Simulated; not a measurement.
# LiMn: one candidate structure, part 2 of 4

Aim: relax LiMn from this start, CuPt (L1_1) type (R-3m, No. 166), and see where it ends.

DFT PBE, scalar-relativistic, plane waves, PAW. The steps go on from the part before.

**4. Rough relaxation on the coarse mesh (candidate A)**

Contents of input.yaml:

```yaml
crystal:
  lattice:
    - [1.2293463036, 0.7097634193, 4.6151204589]
    - [-1.2293463036, 0.7097634193, 4.6151204589]
    - [0.0, -1.4195268387, 4.6151204589]
  atoms:
    - { symbol: Li, position: [0.0, 0.0, 0.0] }
    - { symbol: Mn, position: [0.5, 0.5, 0.5], spin: 1.62 }
basis:
  ecutwfc: 420
kpoints:
  mp_grid: { grid: [12, 12, 12] }
hamiltonian:
  xc: pbe
scf:
  occupations: { method: gaussian, width: 0.1 }
  lower_state_search: "off"
output:
  forces: true
  stress: true
  eigenvalues: true
  populations: true
magnetization:
  spin_polarized: true
relax:
  adjacent_minimum: "off"
  f_tol: 0.04
  max_steps: 70
  cell: { stress_tol: 0.4 }
```

The run is started by

```bash
$ dft run input.yaml --threads 1 --pin off --max-ram 2560MiB --backend cpu --events-out ev --progress --plain --runs-dir out
```

The log of the run:

```text
Warning: RAYON_NUM_THREADS=1 ignored (pool sized by the plan → 1); use --threads N
basis.fft_grid_basis auto: the FFT boxes are laid along the combinations [[1, 0, -1], [0, 1, -1], [0, 0, 1]] of the cell's own vectors, 2.459, 2.459 and 4.828 Å long. The dense box has 18×18×36 points. Along the cell's own vectors, as sized, it would have 36×36×36, 4.00 times as many. Of the 12 symmetry operations that the crystal satisfies within crystal.symmetry.tolerance (time reversal apart; of a slab, those that keep its plane) the dense box along the cell's own vectors carries 12, and the one as laid loses 8 of those. basis.fft_grid_basis: typed keeps the cell's own vectors: state it where this run's energies or levels are differenced outside the engine with another run's, or held beside a run that keeps those vectors.
Engine: dft, x86_64-unknown-linux-gnu
Pseudopotentials: kind: paw
Pseudopotential: Li, paw, valence charge 3, recommended cutoff 420 eV (normal), Li.paw
Pseudopotential: Mn, paw, valence charge 15, recommended cutoff 420 eV (normal), Mn.paw
Functional definition: PBE
  parameter kappa = 0.804
  parameter beta = 0.06672455060314922
  exchange = pbe_x(kappa = kappa, mu = beta*pi^2/3)
  correlation = pbe_c(beta = beta)
Crystal: 2 atoms, lattice volume = 24.161 Å³
Basis set: ecut = 420 eV, 453 PW (Γ), FFT grids on a1−a3, a2−a3, a3, exchange–correlation on 36×36×72 points (8 copies of the dense FFT grid, shifted against one another)
Bands: 14, of which v1, the nominal top of the filled ones, is band 9 counted from 1 (8 counted from 0)
Symmetry: 12 space group operations
Space group: R-3m (ITA 166), of the structure as read, at distance tolerance 2.9e-5 Å
Magnetic group: BNS 166.97 (UNI 1327), of the structure as read, at distance tolerance 2.9e-5 Å
k-points: 189 of 1728
Non-local potential: Li, projectors of the file, l = 0: 3, l = 1: 2, l = 2: 1
Non-local potential: Mn, projectors of the file, l = 0: 3, l = 1: 2, l = 2: 3, l = 3: 1
PAW form: soft (Blöchl's): semilocal exchange-correlation on the pseudo side does not see the compensation charge
PAW one-centre angular grid: Li, 110 points (default); XC on 64 Gauss nodes
PAW one-centre angular grid: Mn, 590 points (default); XC on 64 Gauss nodes
Initial density: superposition of atomic densities (chi_scale 0.1, normalization cell)
Starting moments: Σ|m| = 1.62 μB on 1 of 2 sites
Initial wavefunctions: pseudopotential atomic-orbital guess
Functional: x = pbe(κ = 0.804, μ = 0.2195149727645171), c = pbe(β = 0.06672455060314922)
SCF iter   1: F=—  HF=-4102.878547 eV  |F-HF|=—  |Δ(HF+E_count)|=         —  Δρ=4.97e-2 (↑4.97e-2 ↓2.44e-2)  dr2=6.52e-1  dr2_m=1.27e-1  M=1.294 μB ∫|m|=1.353 μB  β_m=0.30  ethr=3.10e-3  ⟨swp⟩=3.3  Hψ=23185  notcnv=0
preconditioner: auto → none  [metal: Δε(μ)=0.001 eV  Ē_g=6.929 eV  σ=0.100 eV  W_gap=0.01  n_scr=2 (ndim 8)  ℏωp=21.4 eV  f_vac=0.000  D(μ)=2.76/eV (n_scr^D=36)  sad-step TF]
SCF iter   2: F=—  HF=-4102.778456 eV  |F-HF|=—  |Δ(HF+E_count)|=   1.00e-1  Δρ=1.82e-2 (↑1.68e-2 ↓1.82e-2)  dr2=2.86e-1  dr2_m=3.78e-2  M=1.358 μB ∫|m|=1.432 μB  β_m=0.30  ethr=3.10e-3  ⟨swp⟩=2.0  Hψ=9877  notcnv=0  defer=208
SCF iter   3: F=—  HF=-4102.734411 eV  |F-HF|=—  |Δ(HF+E_count)|=   4.40e-2  Δρ=2.76e-2 (↑2.76e-2 ↓1.06e-2)  dr2=1.50e-1  dr2_m=5.10e-2  M=1.225 μB ∫|m|=1.341 μB  β_m=0.30  ethr=1.59e-3  ⟨swp⟩=2.1  Hψ=6953  notcnv=0  defer=209
SCF iter   4: F=—  HF=-4102.715869 eV  |F-HF|=—  |Δ(HF+E_count)|=   1.85e-2  Δρ=9.80e-3 (↑9.80e-3 ↓8.91e-3)  dr2=4.39e-3  dr2_m=1.61e-2  M=1.260 μB ∫|m|=1.382 μB  β_m=0.30  ethr=8.35e-4  ⟨swp⟩=2.1  Hψ=9135  notcnv=0  defer=215
SCF iter   5: F=—  HF=-4102.722185 eV  |F-HF|=—  |Δ(HF+E_count)|=   6.32e-3  Δρ=7.80e-3 (↑5.39e-3 ↓7.80e-3)  dr2=8.84e-4  dr2_m=9.56e-3  M=1.252 μB ∫|m|=1.380 μB  β_m=0.30  ethr=2.44e-5  ⟨swp⟩=2.4  Hψ=10319  notcnv=0  defer=215
SCF iter   6: F=—  HF=-4102.725579 eV  |F-HF|=—  |Δ(HF+E_count)|=   3.39e-3  Δρ=6.22e-3 (↑5.42e-3 ↓6.22e-3)  dr2=1.02e-4  dr2_m=7.48e-3  M=1.232 μB ∫|m|=1.368 μB  β_m=0.30  ethr=4.91e-6  ⟨swp⟩=1.8  Hψ=6999  notcnv=0  defer=214
SCF iter   7: F=—  HF=-4102.727865 eV  |F-HF|=—  |Δ(HF+E_count)|=   2.29e-3  Δρ=5.16e-3 (↑4.83e-3 ↓5.16e-3)  dr2=5.58e-5  dr2_m=5.53e-3  M=1.217 μB ∫|m|=1.360 μB  β_m=0.30  ethr=5.65e-7  ⟨swp⟩=2.0  Hψ=8342  notcnv=0  defer=214
SCF iter   8: F=—  HF=-4102.729214 eV  |F-HF|=—  |Δ(HF+E_count)|=   1.35e-3  Δρ=4.54e-3 (↑4.54e-3 ↓4.39e-3)  dr2=3.80e-6  dr2_m=4.42e-3  M=1.202 μB ∫|m|=1.349 μB  β_m=0.30  ethr=3.10e-7  ⟨swp⟩=2.0  Hψ=8288  notcnv=0  defer=214
SCF iter   9: F=—  HF=-4102.730097 eV  |F-HF|=—  |Δ(HF+E_count)|=   8.83e-4  Δρ=4.04e-3 (↑4.04e-3 ↓3.91e-3)  dr2=5.51e-6  dr2_m=3.50e-3  M=1.189 μB ∫|m|=1.339 μB  β_m=0.30  ethr=2.11e-8  ⟨swp⟩=2.1  Hψ=8447  notcnv=0  defer=213
SCF iter  10: F=—  HF=-4102.730708 eV  |F-HF|=—  |Δ(HF+E_count)|=   6.11e-4  Δρ=3.84e-3 (↑3.84e-3 ↓3.53e-3)  dr2=2.71e-5  dr2_m=3.00e-3  M=1.175 μB ∫|m|=1.328 μB  β_m=0.30  ethr=2.11e-8  ⟨swp⟩=2.0  Hψ=8582  notcnv=0  defer=213
SCF iter  11: F=—  HF=-4102.731149 eV  |F-HF|=—  |Δ(HF+E_count)|=   4.42e-4  Δρ=3.39e-3 (↑3.33e-3 ↓3.39e-3)  dr2=1.15e-6  dr2_m=2.49e-3  M=1.164 μB ∫|m|=1.319 μB  β_m=0.30  ethr=2.11e-8  ⟨swp⟩=2.1  Hψ=8314  notcnv=0  defer=213
SCF iter  12: F=—  HF=-4102.731490 eV  |F-HF|=—  |Δ(HF+E_count)|=   3.40e-4  Δρ=3.35e-3 (↑3.35e-3 ↓3.17e-3)  dr2=8.61e-6  dr2_m=2.36e-3  M=1.151 μB ∫|m|=1.307 μB  β_m=0.30  ethr=6.39e-9  ⟨swp⟩=2.0  Hψ=8626  notcnv=0  defer=212
SCF iter  13: F=—  HF=-4102.731804 eV  |F-HF|=—  |Δ(HF+E_count)|=   3.15e-4  Δρ=3.83e-3 (↑3.83e-3 ↓2.92e-3)  dr2=2.13e-4  dr2_m=2.50e-3  M=1.136 μB ∫|m|=1.294 μB  β_m=0.30  ethr=6.39e-9  ⟨swp⟩=2.1  Hψ=8346  notcnv=0  defer=212
SCF iter  14: F=—  HF=-4102.732093 eV  |F-HF|=—  |Δ(HF+E_count)|=   2.89e-4  Δρ=4.00e-3 (↑4.00e-3 ↓2.81e-3)  dr2=3.62e-4  dr2_m=2.53e-3  M=1.122 μB ∫|m|=1.281 μB  β_m=0.30  ethr=6.39e-9  ⟨swp⟩=2.0  Hψ=8583  notcnv=0  defer=212
SCF iter  15: F=—  HF=-4102.732376 eV  |F-HF|=—  |Δ(HF+E_count)|=   2.82e-4  Δρ=4.18e-3 (↑4.18e-3 ↓2.74e-3)  dr2=5.29e-4  dr2_m=2.60e-3  M=1.108 μB ∫|m|=1.267 μB  β_m=0.30  ethr=6.39e-9  ⟨swp⟩=2.1  Hψ=8553  notcnv=0  defer=211
Mixer restart at iter 15: flushing history
spin-set hold released at iteration 15 (site moments' squared step at or under half its running peak, from the soft ceiling on): the magnetisation degrees of freedom join the quasi-Newton model from the next iteration; the mixer history was flushed
SCF iter  16: F=—  HF=-4102.732640 eV  |F-HF|=—  |Δ(HF+E_count)|=   2.64e-4  Δρ=3.33e-3 (↑2.21e-3 ↓3.33e-3)  dr2=5.32e-4  dr2_m=1.66e-3  M=1.104 μB ∫|m|=1.262 μB  β_m=0.52  ethr=6.39e-9  ⟨swp⟩=3.1  Hψ=10339  notcnv=0  defer=211
SCF iter  17: F=—  HF=-4102.733417 eV  |F-HF|=—  |Δ(HF+E_count)|=   7.77e-4  Δρ=5.89e-3 (↑5.89e-3 ↓2.27e-3)  dr2=4.06e-3  dr2_m=3.56e-3  M=1.069 μB ∫|m|=1.230 μB  β_m=0.11  ethr=6.39e-9  ⟨swp⟩=3.6  Hψ=11899  notcnv=0  defer=208  recentre
SCF iter  18: F=—  HF=-4102.732902 eV  |F-HF|=—  |Δ(HF+E_count)|=   5.15e-4  Δρ=3.17e-3 (↑3.17e-3 ↓3.08e-3)  dr2=2.87e-5  dr2_m=2.13e-3  M=1.083 μB ∫|m|=1.241 μB  β_m=0.88  ethr=6.39e-9  ⟨swp⟩=3.1  Hψ=10562  notcnv=0  defer=206
SCF iter  19: F=—  HF=-4102.733406 eV  |F-HF|=—  |Δ(HF+E_count)|=   5.05e-4  Δρ=6.57e-3 (↑6.57e-3 ↓1.85e-3)  dr2=4.86e-3  dr2_m=3.65e-3  M=1.082 μB ∫|m|=1.245 μB  β_m=0.79  ethr=6.39e-9  ⟨swp⟩=3.1  Hψ=13082  notcnv=0  defer=203  recentre
SCF iter  20: F=—  HF=-4102.732528 eV  |F-HF|=—  |Δ(HF+E_count)|=   8.78e-4  Δρ=5.16e-3 (↑5.16e-3 ↓2.08e-3)  dr2=2.97e-3  dr2_m=2.78e-3  M=1.110 μB ∫|m|=1.276 μB  β_m=0.24  ethr=6.39e-9  ⟨swp⟩=3.1  Hψ=11459  notcnv=0  defer=198
SCF iter  21: F=—  HF=-4102.732877 eV  |F-HF|=—  |Δ(HF+E_count)|=   3.49e-4  Δρ=3.65e-3 (↑3.65e-3 ↓2.49e-3)  dr2=4.89e-4  dr2_m=2.05e-3  M=1.074 μB ∫|m|=1.240 μB  β_m=0.98  ethr=6.39e-9  ⟨swp⟩=3.4  Hψ=11319  notcnv=0  defer=198
SCF iter  22: F=—  HF=-4102.735306 eV  |F-HF|=—  |Δ(HF+E_count)|=   2.43e-3  Δρ=6.48e-3 (↑6.48e-3 ↓1.66e-3)  dr2=7.22e-3  dr2_m=3.38e-3  M=0.995 μB ∫|m|=1.156 μB  β_m=0.99  ethr=6.39e-9  ⟨swp⟩=3.2  Hψ=11993  notcnv=0  defer=198  recentre
SCF iter  23: F=—  HF=-4102.734816 eV  |F-HF|=—  |Δ(HF+E_count)|=   4.90e-4  Δρ=4.19e-3 (↑4.19e-3 ↓2.60e-3)  dr2=1.81e-3  dr2_m=2.17e-3  M=1.004 μB ∫|m|=1.160 μB  β_m=0.49  ethr=6.39e-9  ⟨swp⟩=3.0  Hψ=12330  notcnv=0  defer=196
SCF iter  24: F=—  HF=-4102.733583 eV  |F-HF|=—  |Δ(HF+E_count)|=   1.23e-3  Δρ=3.87e-3 (↑3.87e-3 ↓2.82e-3)  dr2=7.01e-4  dr2_m=2.29e-3  M=1.048 μB ∫|m|=1.210 μB  β_m=0.09  ethr=6.39e-9  ⟨swp⟩=3.0  Hψ=11011  notcnv=0  defer=196
SCF iter  25: F=—  HF=-4102.734108 eV  |F-HF|=—  |Δ(HF+E_count)|=   5.25e-4  Δρ=3.61e-3 (↑3.61e-3 ↓2.82e-3)  dr2=4.15e-4  dr2_m=2.13e-3  M=1.030 μB ∫|m|=1.186 μB  β_m=0.59  ethr=6.39e-9  ⟨swp⟩=3.0  Hψ=10354  notcnv=0  defer=196
SCF iter  26: F=—  HF=-4102.734143 eV  |F-HF|=—  |Δ(HF+E_count)|=   3.50e-5  Δρ=3.90e-3 (↑3.90e-3 ↓2.95e-3)  dr2=6.05e-4  dr2_m=2.37e-3  M=1.025 μB ∫|m|=1.173 μB  β_m=0.07  ethr=6.39e-9  ⟨swp⟩=3.0  Hψ=9999  notcnv=0  defer=196
SCF iter  27: F=—  HF=-4102.735646 eV  |F-HF|=—  |Δ(HF+E_count)|=   1.50e-3  Δρ=3.17e-3 (↑3.17e-3 ↓2.90e-3)  dr2=9.48e-4  dr2_m=1.78e-3  M=0.966 μB ∫|m|=1.110 μB  β_m=0.87  ethr=6.39e-9  ⟨swp⟩=3.1  Hψ=12348  notcnv=0  defer=196
SCF iter  28: F=—  HF=-4102.735115 eV  |F-HF|=—  |Δ(HF+E_count)|=   5.31e-4  Δρ=4.23e-3 (↑4.23e-3 ↓1.98e-3)  dr2=8.96e-4  dr2_m=2.07e-3  M=0.983 μB ∫|m|=1.135 μB  β_m=0.14  ethr=6.39e-9  ⟨swp⟩=3.0  Hψ=13156  notcnv=0  defer=192
SCF iter  29: F=—  HF=-4102.735557 eV  |F-HF|=—  |Δ(HF+E_count)|=   4.42e-4  Δρ=2.35e-3 (↑2.01e-3 ↓2.35e-3)  dr2=9.87e-5  dr2_m=1.02e-3  M=0.953 μB ∫|m|=1.098 μB  β_m=0.18  ethr=6.39e-9  ⟨swp⟩=3.2  Hψ=12896  notcnv=0  defer=192
SCF iter  30: F=—  HF=-4102.736939 eV  |F-HF|=—  |Δ(HF+E_count)|=   1.38e-3  Δρ=1.21e-3 (↑1.21e-3 ↓6.74e-4)  dr2=3.34e-4  dr2_m=6.26e-5  M=0.854 μB ∫|m|=0.982 μB  β_m=0.63  ethr=6.39e-9  ⟨swp⟩=3.4  Hψ=12189  notcnv=0  defer=192
SCF iter  31: F=—  HF=-4102.736869 eV  |F-HF|=—  |Δ(HF+E_count)|=   7.02e-5  Δρ=6.14e-4 (↑5.66e-4 ↓6.14e-4)  dr2=1.16e-5  dr2_m=7.38e-5  M=0.873 μB ∫|m|=1.004 μB  β_m=0.81  ethr=6.39e-9  ⟨swp⟩=3.1  Hψ=10622  notcnv=0  defer=182
SCF iter  32: F=—  HF=-4102.736941 eV  |F-HF|=—  |Δ(HF+E_count)|=   7.21e-5  Δρ=1.85e-4 (↑9.97e-5 ↓1.85e-4)  dr2=1.56e-6  dr2_m=4.32e-6  M=0.856 μB ∫|m|=0.983 μB  β_m=0.84  ethr=6.39e-9  ⟨swp⟩=2.9  Hψ=9725  notcnv=0  defer=182
SCF iter  33: F=—  HF=-4102.736946 eV  |F-HF|=—  |Δ(HF+E_count)|=   5.09e-6  Δρ=1.00e-4 (↑1.00e-4 ↓7.71e-5)  dr2=5.38e-7  dr2_m=1.56e-6  M=0.848 μB ∫|m|=0.973 μB  β_m=0.92  ethr=6.39e-9  ⟨swp⟩=2.1  Hψ=8479  notcnv=0  defer=182
SCF iter  34: F=—  HF=-4102.736947 eV  |F-HF|=—  |Δ(HF+E_count)|=   7.14e-7  Δρ=5.09e-5 (↑2.31e-5 ↓5.09e-5)  dr2=1.30e-6  dr2_m=5.03e-8  M=0.851 μB ∫|m|=0.977 μB  β_m=0.66  ethr=2.99e-9  ⟨swp⟩=2.0  Hψ=8110  notcnv=0  defer=182
iter 35 did not close the SCF: its close was put off for a magnetic moment that had not settled (scf_convergence_deferred on its scf_iter line)
SCF iter  35: F=-4102.736947 eV  HF=-4102.736947 eV  |F-HF|=6.62e-9  |Δ(HF+E_count)|=   8.60e-8  Δρ=1.58e-5 (↑1.22e-5 ↓1.58e-5)  dr2=4.97e-9  dr2_m=4.01e-8  M=0.850 μB ∫|m|=0.976 μB  β_m=0.78  ethr=5.56e-10  ⟨swp⟩=4.7  Hψ=20645  notcnv=0
iter 36 did not close the SCF: its close was put off until two iterations running show no level that it waits for move by more than its bar (scf_convergence_deferred on its scf_iter line)
SCF iter  36: F=-4102.736947 eV  HF=-4102.736947 eV  |F-HF|=2.29e-10  |Δ(HF+E_count)|=   2.15e-8  Δρ=1.14e-6 (↑1.14e-6 ↓1.12e-6)  dr2=2.50e-11  dr2_m=2.68e-10  M=0.850 μB ∫|m|=0.975 μB  β_m=0.89  ethr=2.76e-11  ⟨swp⟩=1.9  Hψ=16191  notcnv=0
SCF iter  37: F=-4102.736947 eV  HF=-4102.736947 eV  |F-HF|=1.64e-11  |Δ(HF+E_count)|=  3.81e-10  Δρ=2.43e-7 (↑2.43e-7 ↓1.69e-7)  dr2=2.40e-12  dr2_m=8.98e-12  M=0.850 μB ∫|m|=0.975 μB  ethr=1.00e-12  ⟨swp⟩=1.0  Hψ=14105  notcnv=0
SCF 1 converged in 37 iterations: F = -4102.736947 eV  dr2 = 2.40e-12
relax step   1: F+E_penalty+E_count = -4102.73694673 eV  Δ(F+E_penalty+E_count) = +0.000e0 eV  max|allowed force component| = 2.735e-29 eV/Å  Δτ_max = 0.0000 Å  P = -2.870 GPa  Ω = 24.161 Å³  (37 SCF iters, dr2 threshold 1.00e-7 eV, accepted)
[... 16 lines left out ...]
relax step   2: F+E_penalty+E_count = -4102.74333441 eV  Δ(F+E_penalty+E_count) = -6.388e-3 eV  max|allowed force component| = 2.672e-28 eV/Å  Δτ_max = 0.0000 Å  P = -1.301 GPa  Ω = 23.758 Å³  energy of the carried Pulay correction = +5.297e-5 eV  (9 SCF iters, dr2 threshold 2.00e-7 eV, accepted)
[... 14 lines left out ...]
relax step   3: F+E_penalty+E_count = -4102.74486169 eV  Δ(F+E_penalty+E_count) = -1.527e-3 eV  max|allowed force component| = 1.037e-30 eV/Å  Δτ_max = 0.0000 Å  P = +0.121 GPa  Ω = 23.444 Å³  energy of the carried Pulay correction = +9.474e-5 eV  (9 SCF iters, dr2 threshold 2.00e-7 eV, accepted)
[... 9 lines left out ...]
relax step   4: F+E_penalty+E_count = -4102.74476263 eV  Δ(F+E_penalty+E_count) = +9.907e-5 eV  max|allowed force component| = 1.356e-28 eV/Å  Δτ_max = 0.0000 Å  P = +0.124 GPa  Ω = 23.444 Å³  stress off target by 2.14e-1 GPa  SCF on the basis re-selected at this cell (its energy is not comparable with the rows above)  (5 SCF iters)
basis re-selected at this cell: Δ(F+E_penalty+E_count) = +9.907e-5 eV, ΔP = +0.003 GPa vs the last step (what re-selecting the basis moved, of the pressure what is left beyond the Pulay correction that the steps carried, after the strain that the cell walked since its last selection, with what the two solves' SCF thresholds leave and, on support functions, any second-order correction that the steps lacked; it is no measure of the basis error at this ecutwfc). This SCF's stress stands 2.14e-1 GPa from its target on what of the cell is left free (relax.cell.stress_tol is 4.00e-1 GPa) and its largest allowed force component is 1.36e-28 eV/Å (relax.f_tol is 4.00e-2 eV/Å): within both
SCF converged after 5 iterations
Magnetization: 0.7560 μB (9.3780 up, 8.6220 down)
Absolute magnetization: 0.8639 μB (∫|ρ↑−ρ↓|, with the PAW one-centre terms)
Spin contamination: 0.0151 ħ² per cell (⟨S²⟩ above its minimum at these occupations)
Per-site moments (μB) at R_I (Å): [(-0.028043121988350322, 1.001069634871488), (0.755582433694549, 1.001069634871488)]
Free energy (F): -4102.744763 eV
Harris-Foulkes:  -4102.744763 eV  (|F-HF|=5.73e-11)
Internal energy: -4102.737473 eV  (E = F + TS)
E sigma→0 (E₀):  -4102.741118 eV
Entropy (-TS):   -0.007289 eV (-3.645 meV/atom)
Fermi energy:    10.589686 eV
--- Per-component energies (eV) ---
  E_band       = -359.849944
  E_kinetic    = 329.544024
  E_local      = -2676.126024  (includes V_loc(G=0)·N_el)
  E_nonlocal   = 205.875973
  E_hartree    = 1124.796216
  E_xc         = -125.512070
  E_vxc        = -160.839759  (∫ρ·V_xc dr)
  E_paw        = -1318.769058  (= ΣΔE_a)
  E_vpaw       = -307.897566  (= ΣTr[D̂ρ^β])
  E_aug_tail   = -0.000006  (compensation charges beyond the density's cutoff)
  E_ewald      = -1642.546528
  E_smearing   = -0.007289  (= −TS)
  E_closure    = -0.000000  (closes the sum)
  Σ components = -4102.744763   (vs F -4102.744763, Δ=0.00e0)
--- Forces (eV/Å), atoms counted from 1 ---
  atom   1  Li    -0.00000000     0.00000000    -0.00000000
  atom   2  Mn     0.00000000     0.00000000     0.00000000
  max |Σ_I F_I| component: 2.67e-28 eV/Å
--- Stress (GPa, compression-positive) ---
        0.213916      -0.000000       0.000000
       -0.000000       0.213916       0.000000
        0.000000       0.000000      -0.056762
  P = ⅓ Tr σ = 0.1237 GPa (1.237 kbar)
--- Band table (eV; the first three rows and the last of 378) ---
  k-point 0 ↑: bands = ["-68.9002", "-37.7226", "-37.1886", "-37.1886", "-34.8919", "4.2179", "7.5853", "9.4545", "9.6609", "9.6609", "11.3332", "11.3332", "15.9058", "28.9985"]
  k-point 1 ↑: bands = ["-68.8916", "-37.7157", "-37.2360", "-37.1995", "-34.8827", "4.4740", "7.7055", "9.2579", "9.5313", "9.8218", "11.2945", "11.6477", "15.9411", "29.1957"]
  k-point 2 ↑: bands = ["-68.8681", "-37.6970", "-37.3645", "-37.2291", "-34.8576", "5.1932", "8.0110", "8.8717", "9.2526", "10.2771", "11.1897", "12.4099", "16.0694", "27.4463"]
  k-point 188 ↓: bands = ["-68.0626", "-36.7231", "-36.4529", "-36.4529", "-34.9164", "4.6865", "7.6391", "8.9244", "10.2766", "10.2766", "12.1161", "12.1161", "20.5736", "21.6670"]
--- Relaxed structure (3 steps of the walk, 3 accepted, 1 SCFs on fresh bases) ---
  F+E_penalty+E_count = -4102.74476263 eV   max|allowed force component| = 1.356e-28 eV/Å   (the final SCF, on the basis selected at the relaxed cell)
  cell:  # Å, volume = 23.4437 Å³
    - [1.2134177392381675, 0.7005670583720238, 4.596377756317199]
    - [-1.2134177392381675, 0.7005670583720238, 4.596377756317199]
    - [-7.09258652433191e-35, -1.4011341167938454, 4.596377756309608]
  atoms:
    - { symbol: Li, position: [5.448196988414864e-35, 5.448196988414864e-35, 5.44819698822296e-35] }
    - { symbol: Mn, position: [0.5000000000000001, 0.5000000000000001, 0.5000000000000001] }
--- Löwdin populations: 2 sites ---
  site symbol       q [e]    m [muB]
     0     Li      2.6404    -0.0445
     1     Mn     15.0629     0.8203
  spilling = 0.016483 (of n_electrons = 18.000000)
```

Run time: 24 s. Hardware: 1 thread of Intel Xeon 6975P-C (Granite Rapids), shared host; peak memory 0.43 GiB.

Step by step:

```csv
step,E - E(step 1) (eV/cell),largest force component (eV/Å),pressure (GPa),volume (Å³)
1,0.0000,0.0000,-2.87,24.16
2,-0.0064,0.0000,-1.30,23.76
3,-0.0079,0.0000,0.12,23.44
4,-0.0078,0.0000,0.12,23.44
```

Step 1 is the start. Step 4 repeats the geometry before it on a plane-wave basis chosen anew for that cell, so its energy need not be comparable with the rows above.

Lengths and angles in the start's conventional setting:

|  | before | after | change |
| --- | --- | --- | --- |
| a (Å) | 2.459 | 2.427 | -1.3 % |
| b (Å) | 2.459 | 2.427 | -1.3 % |
| c (Å) | 13.845 | 13.789 | -0.4 % |
| volume (Å³/atom) | 12.08 | 11.72 | -3.0 % |
| shortest distance (Å) | 2.459 | 2.427 | -1.3 % |
| space group (0.01 Å) | R-3m | R-3m | same |

The run keeps the 12 symmetry operations of the start, so it could not have lowered the symmetry.

Per atom:

```
atom  moment in the atom's sphere (μB)  Löwdin electrons
 Li1                             -0.03              2.64
 Mn2                              0.76             15.06
```

The Löwdin counts miss 0.30 of the 18 electrons, which the atomic orbitals do not span, so they are no charges.

(Part 2 of 4 ends here.)
